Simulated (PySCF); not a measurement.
# C₃H₁₀Si: core binding energies at several levels of theory, part 2 of 3

PySCF 2.14.0. Atoms count from 0.

## 6. Core-electron binding energies: PBE, X2C

What the job is given:

```
{"job": {"kind": "xps", "xc": "PBE"}, "charge": 0, "multiplicity": 1}
C     -2.138661    -0.167939     0.449804
C     -0.711041    -0.661627     0.232768
Si     0.553093     0.712678    -0.045893
C      2.267162     0.018608    -0.389208
H     -2.842648    -1.001246     0.602955
H     -2.501369     0.412948    -0.413227
H     -2.210336     0.486567     1.333283
H     -0.664700    -1.340960    -0.636973
H     -0.374278    -1.261354     1.096916
H      0.599274     1.599461     1.163246
H      0.109588     1.561349    -1.200341
H      2.630842    -0.581453     0.459335
H      2.255576    -0.625733    -1.282207
H      2.990987     0.828395    -0.566306
```

Level: delta-SCF UKS PBE, pcX-2 on the ionised atom, pcseg-1 elsewhere, spin-free X2C.

Standard output:

```text
ground state, core basis on atom 0 (C), 141 functions
  cycle   1  E = -409.99156014  |g| = 5.81e-01
  cycle   2  E = -409.85056083  |g| = 9.13e-01
  cycle   3  E = -410.08432294  |g| = 5.27e-02
  cycle   4  E = -410.08499822  |g| = 2.91e-02
  cycle   5  E = -410.08521564  |g| = 7.40e-03
  cycle   6  E = -410.08522926  |g| = 1.29e-03
  cycle   7  E = -410.08523037  |g| = 4.70e-04
  E(ground) = -410.08503667 Eh
hole in C 1s of atom 0
  cycle   1  E = -398.88435642  |g| = 1.52e+00
  cycle   2  E = -397.99398169  |g| = 1.98e+00
  cycle   3  E = -399.38626628  |g| = 3.34e-01
  cycle   4  E = -399.42502978  |g| = 1.38e-01
  cycle   5  E = -399.43408587  |g| = 5.12e-02
  cycle   6  E = -399.43543032  |g| = 5.99e-03
  cycle   7  E = -399.43544889  |g| = 2.21e-03
  cycle   8  E = -399.43545289  |g| = 7.77e-04
  cycle   9  E = -399.43545359  |g| = 2.87e-04
  E(ion) = -399.43528284 Eh   <S^2> = 0.7606   hole on atom = 1.000   binding energy = 289.795 eV
ground state, core basis on atom 1 (C), 141 functions
  cycle   1  E = -410.08580078  |g| = 7.20e-02
  cycle   2  E = -410.08573248  |g| = 2.11e-02
  cycle   3  E = -410.08561741  |g| = 2.99e-02
  cycle   4  E = -410.08584231  |g| = 1.46e-03
  cycle   5  E = -410.08584393  |g| = 4.08e-04
  E(ground) = -410.08564058 Eh
hole in C 1s of atom 1
  cycle   1  E = -398.88729019  |g| = 1.53e+00
  cycle   2  E = -397.87336092  |g| = 2.06e+00
  cycle   3  E = -399.40319183  |g| = 3.41e-01
  cycle   4  E = -399.44769960  |g| = 1.16e-01
  cycle   5  E = -399.45344523  |g| = 5.04e-02
  cycle   6  E = -399.45478454  |g| = 6.03e-03
  cycle   7  E = -399.45480072  |g| = 2.51e-03
  cycle   8  E = -399.45480478  |g| = 7.28e-04
  cycle   9  E = -399.45480542  |g| = 2.04e-04
  E(ion) = -399.45465549 Eh   <S^2> = 0.7609   hole on atom = 1.000   binding energy = 289.284 eV
ground state, core basis on atom 2 (Si), 152 functions
  cycle   1  E = -410.15344896  |g| = 2.67e-01
  cycle   2  E = -410.15342324  |g| = 4.58e-02
  cycle   3  E = -410.15326802  |g| = 4.42e-02
  cycle   4  E = -410.15364787  |g| = 1.18e-02
  cycle   5  E = -410.15368139  |g| = 1.54e-03
  cycle   6  E = -410.15368072  |g| = 1.93e-04
  E(ground) = -410.15350461 Eh
hole in Si 1s of atom 2
  cycle   1  E = -341.34930905  |g| = 4.42e+00
  cycle   2  E = -341.32309414  |g| = 2.32e+00
  cycle   3  E = -342.03923184  |g| = 8.18e-01
  cycle   4  E = -342.38005452  |g| = 3.12e-01
  cycle   5  E = -342.43267840  |g| = 9.11e-02
  cycle   6  E = -342.43687757  |g| = 2.52e-02
  cycle   7  E = -342.43719794  |g| = 6.67e-03
  cycle   8  E = -342.43722016  |g| = 1.89e-03
  cycle   9  E = -342.43722176  |g| = 4.33e-04
  E(ion) = -342.43700745 Eh   <S^2> = 0.7514   hole on atom = 1.000   binding energy = 1842.660 eV
hole in Si 2p of atom 2
  cycle   1  E = -405.93612701  |g| = 1.24e+00
  cycle   2  E = -405.72748186  |g| = 1.22e+00
  cycle   3  E = -406.23042122  |g| = 2.41e-01
  cycle   4  E = -406.26336514  |g| = 9.12e-02
  cycle   5  E = -406.26690799  |g| = 4.22e-02
  cycle   6  E = -406.26791530  |g| = 4.11e-03
  cycle   7  E = -406.26792178  |g| = 1.95e-03
  cycle   8  E = -406.26792390  |g| = 4.43e-04
  E(ion) = -406.26771656 Eh   <S^2> = 0.7517   hole on atom = 1.002   binding energy = 105.738 eV
  2p3/2 = 105.543 eV   2p1/2 = 106.166 eV
ground state, core basis on atom 3 (C), 141 functions
  cycle   1  E = -410.08501542  |g| = 7.31e-02
  cycle   2  E = -410.08495856  |g| = 2.34e-02
  cycle   3  E = -410.08493312  |g| = 2.60e-02
  cycle   4  E = -410.08512219  |g| = 4.37e-03
  cycle   5  E = -410.08512800  |g| = 3.19e-04
  E(ground) = -410.08498344 Eh
hole in C 1s of atom 3
  cycle   1  E = -398.89163363  |g| = 1.52e+00
  cycle   2  E = -398.06738432  |g| = 1.93e+00
  cycle   3  E = -399.40560899  |g| = 3.24e-01
  cycle   4  E = -399.44155858  |g| = 1.42e-01
  cycle   5  E = -399.45147460  |g| = 4.65e-02
  cycle   6  E = -399.45260317  |g| = 6.44e-03
  cycle   7  E = -399.45262306  |g| = 2.82e-03
  cycle   8  E = -399.45262674  |g| = 8.35e-04
  cycle   9  E = -399.45262804  |g| = 1.94e-04
  E(ion) = -399.45246142 Eh   <S^2> = 0.7604   hole on atom = 1.000   binding energy = 289.326 eV
```

It took 16 s on 1 thread of Arm Neoverse V2, shared host; peak memory 0.52 GiB.

Binding energies by hole, beside the orbital energy of the ground state; the difference holds orbital relaxation and, for a density functional, its self-interaction error:

```tsv
hole	stands for	environment	ΔSCF (eV; 2p as the shell's mean)	−ε (eV)	⟨S²⟩
C1s on C0	C0	methyl carbon	289.79	268.9	0.761
C1s on C1	C1	sp3 CH2 bonded to Si	289.28	268.8	0.761
Si1s on Si2	Si2	silicon bonded to 2 C, 2 H	1842.66	1782.9	0.751
Si2p on Si2	Si2	silicon bonded to 2 C, 2 H	105.75	93.5	0.752
C1s on C3	C3	methyl carbon bonded to Si	289.33	268.7	0.760
```

With the spin-orbit splitting: Si2 2p3/2 105.54, 2p1/2 106.17 eV. The table gives each 2p level as the mean over the whole 2p shell (two parts 2p3/2, one part 2p1/2), which differs a little from the single hole in the log.

## 7. Core-electron binding energies: HF, X2C

Same as in step 6 but for these lines:

```diff
@@ -1,2 +1,2 @@
-{"job": {"kind": "xps", "xc": "PBE"}, "charge": 0, "multiplicity": 1}
+{"job": {"kind": "xps", "xc": "HF"}, "charge": 0, "multiplicity": 1}
 C     -2.138661    -0.167939     0.449804
```

Level: delta-SCF UKS HF, pcX-2 on the ionised atom, pcseg-1 elsewhere, spin-free X2C.

Standard output:

```text
ground state, core basis on atom 0 (C), 141 functions
  cycle   1  E = -408.88903989  |g| = 3.10e-01
  cycle   2  E = -408.92723836  |g| = 8.42e-02
  cycle   3  E = -408.93022381  |g| = 2.51e-02
  cycle   4  E = -408.93041747  |g| = 4.05e-03
  cycle   5  E = -408.93042603  |g| = 9.80e-04
  cycle   6  E = -408.93042660  |g| = 2.92e-04
  E(ground) = -408.93042660 Eh
hole in C 1s of atom 0
  cycle   1  E = -397.70484971  |g| = 1.49e+00
  cycle   2  E = -398.06620969  |g| = 7.49e-01
  cycle   3  E = -398.24948883  |g| = 1.01e-01
  cycle   4  E = -398.25383507  |g| = 2.11e-02
  cycle   5  E = -398.25444880  |g| = 1.35e-02
  cycle   6  E = -398.25484469  |g| = 6.45e-03
  cycle   7  E = -398.25494723  |g| = 1.93e-03
  cycle   8  E = -398.25495529  |g| = 4.56e-04
  E(ion) = -398.25495529 Eh   <S^2> = 0.7869   hole on atom = 1.000   binding energy = 290.494 eV
ground state, core basis on atom 1 (C), 141 functions
  cycle   1  E = -408.93260235  |g| = 2.58e-02
  cycle   2  E = -408.93266633  |g| = 3.60e-03
  cycle   3  E = -408.93266945  |g| = 1.36e-03
  cycle   4  E = -408.93266995  |g| = 2.26e-04
  E(ground) = -408.93266995 Eh
hole in C 1s of atom 1
  cycle   1  E = -397.71698186  |g| = 1.50e+00
  cycle   2  E = -398.06438352  |g| = 7.97e-01
  cycle   3  E = -398.27646276  |g| = 1.06e-01
  cycle   4  E = -398.28130375  |g| = 2.09e-02
  cycle   5  E = -398.28188452  |g| = 1.30e-02
  cycle   6  E = -398.28223020  |g| = 6.49e-03
  cycle   7  E = -398.28233443  |g| = 1.90e-03
  cycle   8  E = -398.28234218  |g| = 5.30e-04
  cycle   9  E = -398.28234264  |g| = 2.20e-04
  E(ion) = -398.28234264 Eh   <S^2> = 0.7861   hole on atom = 1.000   binding energy = 289.810 eV
ground state, core basis on atom 2 (Si), 152 functions
  cycle   1  E = -408.99950220  |g| = 7.31e-02
  cycle   2  E = -408.99971860  |g| = 8.67e-03
  cycle   3  E = -408.99973382  |g| = 3.26e-03
  cycle   4  E = -408.99973690  |g| = 7.54e-04
  cycle   5  E = -408.99973720  |g| = 1.72e-04
  E(ground) = -408.99973720 Eh
hole in Si 1s of atom 2
  cycle   1  E = -340.07749017  |g| = 4.32e+00
  cycle   2  E = -341.02313924  |g| = 1.01e+00
  cycle   3  E = -341.12771089  |g| = 8.89e-02
  cycle   4  E = -341.13030653  |g| = 1.94e-02
  cycle   5  E = -341.13052449  |g| = 5.47e-03
  cycle   6  E = -341.13056633  |g| = 2.62e-03
  cycle   7  E = -341.13057902  |g| = 1.49e-03
  cycle   8  E = -341.13058539  |g| = 6.62e-04
  cycle   9  E = -341.13058675  |g| = 2.38e-04
  E(ion) = -341.13058675 Eh   <S^2> = 0.7549   hole on atom = 1.000   binding energy = 1846.814 eV
hole in Si 2p of atom 2
  cycle   1  E = -404.78893539  |g| = 1.21e+00
  cycle   2  E = -405.07629858  |g| = 4.06e-01
  cycle   3  E = -405.10977722  |g| = 3.18e-02
  cycle   4  E = -405.11044618  |g| = 1.22e-02
  cycle   5  E = -405.11060279  |g| = 5.82e-03
  cycle   6  E = -405.11066868  |g| = 2.96e-03
  cycle   7  E = -405.11068915  |g| = 1.42e-03
  cycle   8  E = -405.11069480  |g| = 4.79e-04
  E(ion) = -405.11069480 Eh   <S^2> = 0.7604   hole on atom = 1.002   binding energy = 105.826 eV
  2p3/2 = 105.635 eV   2p1/2 = 106.229 eV
ground state, core basis on atom 3 (C), 141 functions
  cycle   1  E = -408.93027209  |g| = 2.45e-02
  cycle   2  E = -408.93033947  |g| = 3.19e-03
  cycle   3  E = -408.93034325  |g| = 1.03e-03
  cycle   4  E = -408.93034366  |g| = 3.17e-04
  E(ground) = -408.93034366 Eh
hole in C 1s of atom 3
  cycle   1  E = -397.71776993  |g| = 1.49e+00
  cycle   2  E = -398.08403426  |g| = 7.52e-01
  cycle   3  E = -398.26996212  |g| = 9.65e-02
  cycle   4  E = -398.27391186  |g| = 2.01e-02
  cycle   5  E = -398.27445836  |g| = 1.28e-02
  cycle   6  E = -398.27477133  |g| = 6.34e-03
  cycle   7  E = -398.27486552  |g| = 1.78e-03
  cycle   8  E = -398.27487225  |g| = 4.05e-04
  E(ion) = -398.27487225 Eh   <S^2> = 0.7837   hole on atom = 1.000   binding energy = 289.950 eV
```

It took 14 s on 1 thread of Arm Neoverse V2, shared host; peak memory 0.56 GiB.

The holes in one table. −ε is the ground-state orbital energy:

```tsv
hole	stands for	environment	ΔSCF (eV; 2p as the shell's mean)	−ε (eV)	⟨S²⟩
C1s on C0	C0	methyl carbon	290.49	305.5	0.787
C1s on C1	C1	sp3 CH2 bonded to Si	289.81	305.2	0.786
Si1s on Si2	Si2	silicon bonded to 2 C, 2 H	1846.81	1875.5	0.755
Si2p on Si2	Si2	silicon bonded to 2 C, 2 H	105.83	114.6	0.760
C1s on C3	C3	methyl carbon bonded to Si	289.95	305.1	0.784
```

With the spin-orbit splitting: Si2 2p3/2 105.63, 2p1/2 106.23 eV. The table gives each 2p level as the mean over the whole 2p shell (two parts 2p3/2, one part 2p1/2), which differs a little from the single hole in the log.

## 8. X-ray photoelectron lines: SCAN, X2C

Same as in step 7 but for these lines:

```diff
@@ -1,2 +1,2 @@
-{"job": {"kind": "xps", "xc": "HF"}, "charge": 0, "multiplicity": 1}
+{"job": {"kind": "xps", "basis": "pcX-1"}, "charge": 0, "multiplicity": 1}
 C     -2.138661    -0.167939     0.449804
```

Method: delta-SCF UKS SCAN, pcX-1 on the ionised atom, pcseg-1 elsewhere, spin-free X2C.

Standard output:

```text
ground state, core basis on atom 0 (C), 120 functions
  cycle   1  E = -410.24574301  |g| = 5.43e-01
  cycle   2  E = -410.18120013  |g| = 7.14e-01
  cycle   3  E = -410.32606065  |g| = 3.95e-02
  cycle   4  E = -410.32644428  |g| = 2.01e-02
  cycle   5  E = -410.32654528  |g| = 7.80e-03
  cycle   6  E = -410.32656326  |g| = 1.14e-03
  cycle   7  E = -410.32656465  |g| = 3.08e-04
  E(ground) = -410.36331762 Eh
hole in C 1s of atom 0
  cycle   1  E = -399.09252602  |g| = 1.50e+00
  cycle   2  E = -398.55450758  |g| = 1.71e+00
  cycle   3  E = -399.60777354  |g| = 3.13e-01
  cycle   4  E = -399.64377094  |g| = 8.04e-02
  cycle   5  E = -399.64648293  |g| = 4.11e-02
  cycle   6  E = -399.64740994  |g| = 5.69e-03
  cycle   7  E = -399.64743240  |g| = 2.63e-03
  cycle   8  E = -399.64743957  |g| = 1.30e-03
  cycle   9  E = -399.64744088  |g| = 6.23e-04
  cycle  10  E = -399.64744136  |g| = 1.61e-04
  E(ion) = -399.68347826 Eh   <S^2> = 0.7679   hole on atom = 1.000   binding energy = 290.613 eV
ground state, core basis on atom 1 (C), 120 functions
  cycle   1  E = -410.32577288  |g| = 4.56e-02
  cycle   2  E = -410.32543122  |g| = 5.70e-02
  cycle   3  E = -410.32624010  |g| = 3.44e-03
  cycle   4  E = -410.32624270  |g| = 2.57e-03
  cycle   5  E = -410.32624278  |g| = 4.81e-04
  E(ground) = -410.36327589 Eh
hole in C 1s of atom 1
  cycle   1  E = -399.09630379  |g| = 1.51e+00
  cycle   2  E = -398.43881980  |g| = 1.79e+00
  cycle   3  E = -399.62163971  |g| = 3.31e-01
  cycle   4  E = -399.66407538  |g| = 7.79e-02
  cycle   5  E = -399.66639450  |g| = 3.94e-02
  cycle   6  E = -399.66724742  |g| = 5.32e-03
  cycle   7  E = -399.66726498  |g| = 2.49e-03
  cycle   8  E = -399.66726992  |g| = 1.14e-03
  cycle   9  E = -399.66727043  |g| = 4.42e-04
  E(ion) = -399.70348305 Eh   <S^2> = 0.7677   hole on atom = 1.000   binding energy = 290.068 eV
ground state, core basis on atom 2 (Si), 132 functions
  cycle   1  E = -410.42373886  |g| = 1.83e-01
  cycle   2  E = -410.42355802  |g| = 5.01e-02
  cycle   3  E = -410.42338502  |g| = 5.13e-02
  cycle   4  E = -410.42410046  |g| = 6.38e-03
  cycle   5  E = -410.42410863  |g| = 1.10e-03
  cycle   6  E = -410.42410777  |g| = 1.13e-04
  E(ground) = -410.41901057 Eh
hole in Si 1s of atom 2
  cycle   1  E = -341.51630084  |g| = 4.35e+00
  cycle   2  E = -341.77861077  |g| = 2.04e+00
  cycle   3  E = -342.34643513  |g| = 6.21e-01
  cycle   4  E = -342.54980208  |g| = 2.03e-01
  cycle   5  E = -342.57337609  |g| = 4.96e-02
  cycle   6  E = -342.57440121  |g| = 2.33e-02
  cycle   7  E = -342.57469821  |g| = 4.81e-03
  cycle   8  E = -342.57470618  |g| = 2.99e-03
  cycle   9  E = -342.57471094  |g| = 3.82e-04
  E(ion) = -342.57824681 Eh   <S^2> = 0.7522   hole on atom = 1.000   binding energy = 1846.041 eV
hole in Si 2p of atom 2
  cycle   1  E = -406.17261623  |g| = 1.23e+00
  cycle   2  E = -406.11575698  |g| = 1.03e+00
  cycle   3  E = -406.47297911  |g| = 1.89e-01
  cycle   4  E = -406.49370843  |g| = 6.31e-02
  cycle   5  E = -406.49558497  |g| = 2.60e-02
  cycle   6  E = -406.49596978  |g| = 3.65e-03
  cycle   7  E = -406.49597422  |g| = 2.24e-03
  cycle   8  E = -406.49597663  |g| = 4.15e-04
  E(ion) = -406.50249803 Eh   <S^2> = 0.7522   hole on atom = 1.002   binding energy = 106.574 eV
  2p3/2 = 106.375 eV   2p1/2 = 106.995 eV
ground state, core basis on atom 3 (C), 120 functions
  cycle   1  E = -410.32521661  |g| = 4.64e-02
  cycle   2  E = -410.32504023  |g| = 5.11e-02
  cycle   3  E = -410.32576199  |g| = 7.46e-03
  cycle   4  E = -410.32577475  |g| = 2.93e-03
  cycle   5  E = -410.32577604  |g| = 4.96e-04
  E(ground) = -410.36288053 Eh
hole in C 1s of atom 3
  cycle   1  E = -399.10101253  |g| = 1.50e+00
  cycle   2  E = -398.58964970  |g| = 1.68e+00
  cycle   3  E = -399.62577040  |g| = 3.07e-01
  cycle   4  E = -399.65953511  |g| = 9.37e-02
  cycle   5  E = -399.66353855  |g| = 4.06e-02
  cycle   6  E = -399.66443948  |g| = 5.27e-03
  cycle   7  E = -399.66445695  |g| = 2.65e-03
  cycle   8  E = -399.66446168  |g| = 1.20e-03
  cycle   9  E = -399.66446365  |g| = 4.84e-04
  E(ion) = -399.70044952 Eh   <S^2> = 0.7671   hole on atom = 1.000   binding energy = 290.140 eV
```

Run time: 21 s. Hardware: 1 thread of Arm Neoverse V2, shared host; peak memory 0.48 GiB.

The holes in one table. −ε is the ground-state orbital energy:

```tsv
hole	stands for	environment	ΔSCF (eV; 2p as the shell's mean)	−ε (eV)	⟨S²⟩
C1s on C0	C0	methyl carbon	290.61	273.3	0.768
C1s on C1	C1	sp3 CH2 bonded to Si	290.07	273.2	0.768
Si1s on Si2	Si2	silicon bonded to 2 C, 2 H	1846.04	1792.9	0.752
Si2p on Si2	Si2	silicon bonded to 2 C, 2 H	106.58	95.8	0.752
C1s on C3	C3	methyl carbon bonded to Si	290.14	273.1	0.767
```

With the spin-orbit splitting: Si2 2p3/2 106.37, 2p1/2 107.00 eV. The table gives each 2p level as the mean over the whole 2p shell (two parts 2p3/2, one part 2p1/2), which differs a little from the single hole in the log.

## 9. Core-electron binding energies: SCAN, X2C

Same as in step 8 but for these lines:

```diff
@@ -1,2 +1,2 @@
-{"job": {"kind": "xps", "basis": "pcX-1"}, "charge": 0, "multiplicity": 1}
+{"job": {"kind": "xps", "basis": "def2-TZVP"}, "charge": 0, "multiplicity": 1}
 C     -2.138661    -0.167939     0.449804
```

Level: delta-SCF UKS SCAN, def2-TZVP on the ionised atom, pcseg-1 elsewhere, spin-free X2C.

Standard output:

```text
ground state, core basis on atom 0 (C), 127 functions
  cycle   1  E = -410.26056847  |g| = 5.53e-01
  cycle   2  E = -410.19076952  |g| = 7.33e-01
  cycle   3  E = -410.34372279  |g| = 4.40e-02
  cycle   4  E = -410.34419982  |g| = 2.30e-02
  cycle   5  E = -410.34433303  |g| = 7.72e-03
  cycle   6  E = -410.34435055  |g| = 1.20e-03
  cycle   7  E = -410.34435084  |g| = 3.54e-04
  E(ground) = -410.38152850 Eh
hole in C 1s of atom 0
  cycle   1  E = -399.10880597  |g| = 1.46e+00
  cycle   2  E = -398.59643170  |g| = 1.58e+00
  cycle   3  E = -399.59587966  |g| = 3.52e-01
  cycle   4  E = -399.64721534  |g| = 8.03e-02
  cycle   5  E = -399.65034176  |g| = 3.40e-02
  cycle   6  E = -399.65098002  |g| = 6.40e-03
  cycle   7  E = -399.65100669  |g| = 2.65e-03
  cycle   8  E = -399.65101430  |g| = 1.47e-03
  cycle   9  E = -399.65101585  |g| = 6.04e-04
  cycle  10  E = -399.65101553  |g| = 2.10e-04
  E(ion) = -399.68712524 Eh   <S^2> = 0.7670   hole on atom = 1.000   binding energy = 291.010 eV
ground state, core basis on atom 1 (C), 127 functions
  cycle   1  E = -410.34512928  |g| = 2.12e-02
  cycle   2  E = -410.34507980  |g| = 2.47e-02
  cycle   3  E = -410.34523429  |g| = 2.43e-03
  cycle   4  E = -410.34523596  |g| = 1.22e-03
  cycle   5  E = -410.34523640  |g| = 3.08e-04
  E(ground) = -410.38249580 Eh
hole in C 1s of atom 1
  cycle   1  E = -399.11357118  |g| = 1.47e+00
  cycle   2  E = -398.48049850  |g| = 1.66e+00
  cycle   3  E = -399.60647956  |g| = 3.75e-01
  cycle   4  E = -399.66783967  |g| = 7.55e-02
  cycle   5  E = -399.67028335  |g| = 3.69e-02
  cycle   6  E = -399.67103412  |g| = 5.83e-03
  cycle   7  E = -399.67105728  |g| = 2.45e-03
  cycle   8  E = -399.67106126  |g| = 1.27e-03
  cycle   9  E = -399.67106161  |g| = 4.37e-04
  E(ion) = -399.70721096 Eh   <S^2> = 0.7668   hole on atom = 1.000   binding energy = 290.489 eV
ground state, core basis on atom 2 (Si), 129 functions
  cycle   1  E = -410.37224606  |g| = 4.07e-02
  cycle   2  E = -410.37223629  |g| = 3.14e-02
  cycle   3  E = -410.37240384  |g| = 7.41e-03
  cycle   4  E = -410.37242045  |g| = 1.12e-03
  cycle   5  E = -410.37242124  |g| = 5.08e-04
  cycle   6  E = -410.37241966  |g| = 1.04e-04
  E(ground) = -410.36833853 Eh
hole in Si 1s of atom 2
  cycle   1  E = -341.44656255  |g| = 2.95e+00
  cycle   2  E = -341.63886454  |g| = 1.63e+00
  cycle   3  E = -342.20172629  |g| = 5.20e-01
  cycle   4  E = -342.37549336  |g| = 1.27e-01
  cycle   5  E = -342.38405299  |g| = 4.31e-02
  cycle   6  E = -342.38510341  |g| = 8.80e-03
  cycle   7  E = -342.38513829  |g| = 3.81e-03
  cycle   8  E = -342.38514475  |g| = 1.27e-03
  cycle   9  E = -342.38514655  |g| = 3.28e-04
  E(ion) = -342.38932859 Eh   <S^2> = 0.7521   hole on atom = 1.000   binding energy = 1849.803 eV
hole in Si 2p of atom 2
  cycle   1  E = -406.12119133  |g| = 1.19e+00
  cycle   2  E = -406.04430174  |g| = 9.69e-01
  cycle   3  E = -406.40833103  |g| = 2.22e-01
  cycle   4  E = -406.43900878  |g| = 5.50e-02
  cycle   5  E = -406.44030371  |g| = 2.67e-02
  cycle   6  E = -406.44071713  |g| = 3.39e-03
  cycle   7  E = -406.44072201  |g| = 2.03e-03
  cycle   8  E = -406.44072285  |g| = 5.12e-04
  cycle   9  E = -406.44072291  |g| = 1.88e-04
  E(ion) = -406.44908979 Eh   <S^2> = 0.7521   hole on atom = 1.003   binding energy = 106.648 eV
  2p3/2 = 106.457 eV   2p1/2 = 107.068 eV
ground state, core basis on atom 3 (C), 127 functions
  cycle   1  E = -410.34411690  |g| = 2.38e-02
  cycle   2  E = -410.34409326  |g| = 2.41e-02
  cycle   3  E = -410.34425336  |g| = 4.39e-03
  cycle   4  E = -410.34425818  |g| = 1.48e-03
  cycle   5  E = -410.34425937  |g| = 2.16e-04
  E(ground) = -410.38163318 Eh
hole in C 1s of atom 3
  cycle   1  E = -399.11745332  |g| = 1.46e+00
  cycle   2  E = -398.64150697  |g| = 1.54e+00
  cycle   3  E = -399.61193793  |g| = 3.48e-01
  cycle   4  E = -399.66197583  |g| = 9.78e-02
  cycle   5  E = -399.66687396  |g| = 3.21e-02
  cycle   6  E = -399.66744236  |g| = 5.79e-03
  cycle   7  E = -399.66746638  |g| = 2.50e-03
  cycle   8  E = -399.66747148  |g| = 1.30e-03
  cycle   9  E = -399.66747318  |g| = 4.48e-04
  E(ion) = -399.70350666 Eh   <S^2> = 0.7660   hole on atom = 1.000   binding energy = 290.567 eV
```

It took 25 s on 1 thread of Arm Neoverse V2, shared host; peak memory 0.48 GiB.

Binding energies by hole, beside the orbital energy of the ground state; the difference holds orbital relaxation and, for a density functional, its self-interaction error:

```tsv
hole	stands for	environment	ΔSCF (eV; 2p as the shell's mean)	−ε (eV)	⟨S²⟩
C1s on C0	C0	methyl carbon	291.01	273.4	0.767
C1s on C1	C1	sp3 CH2 bonded to Si	290.49	273.2	0.767
Si1s on Si2	Si2	silicon bonded to 2 C, 2 H	1849.80	1793.8	0.752
Si2p on Si2	Si2	silicon bonded to 2 C, 2 H	106.66	95.8	0.752
C1s on C3	C3	methyl carbon bonded to Si	290.57	273.1	0.766
```

With the spin-orbit splitting: Si2 2p3/2 106.46, 2p1/2 107.07 eV. The table gives each 2p level as the mean over the whole 2p shell (two parts 2p3/2, one part 2p1/2), which differs a little from the single hole in the log.

[end of part 2 of 3]
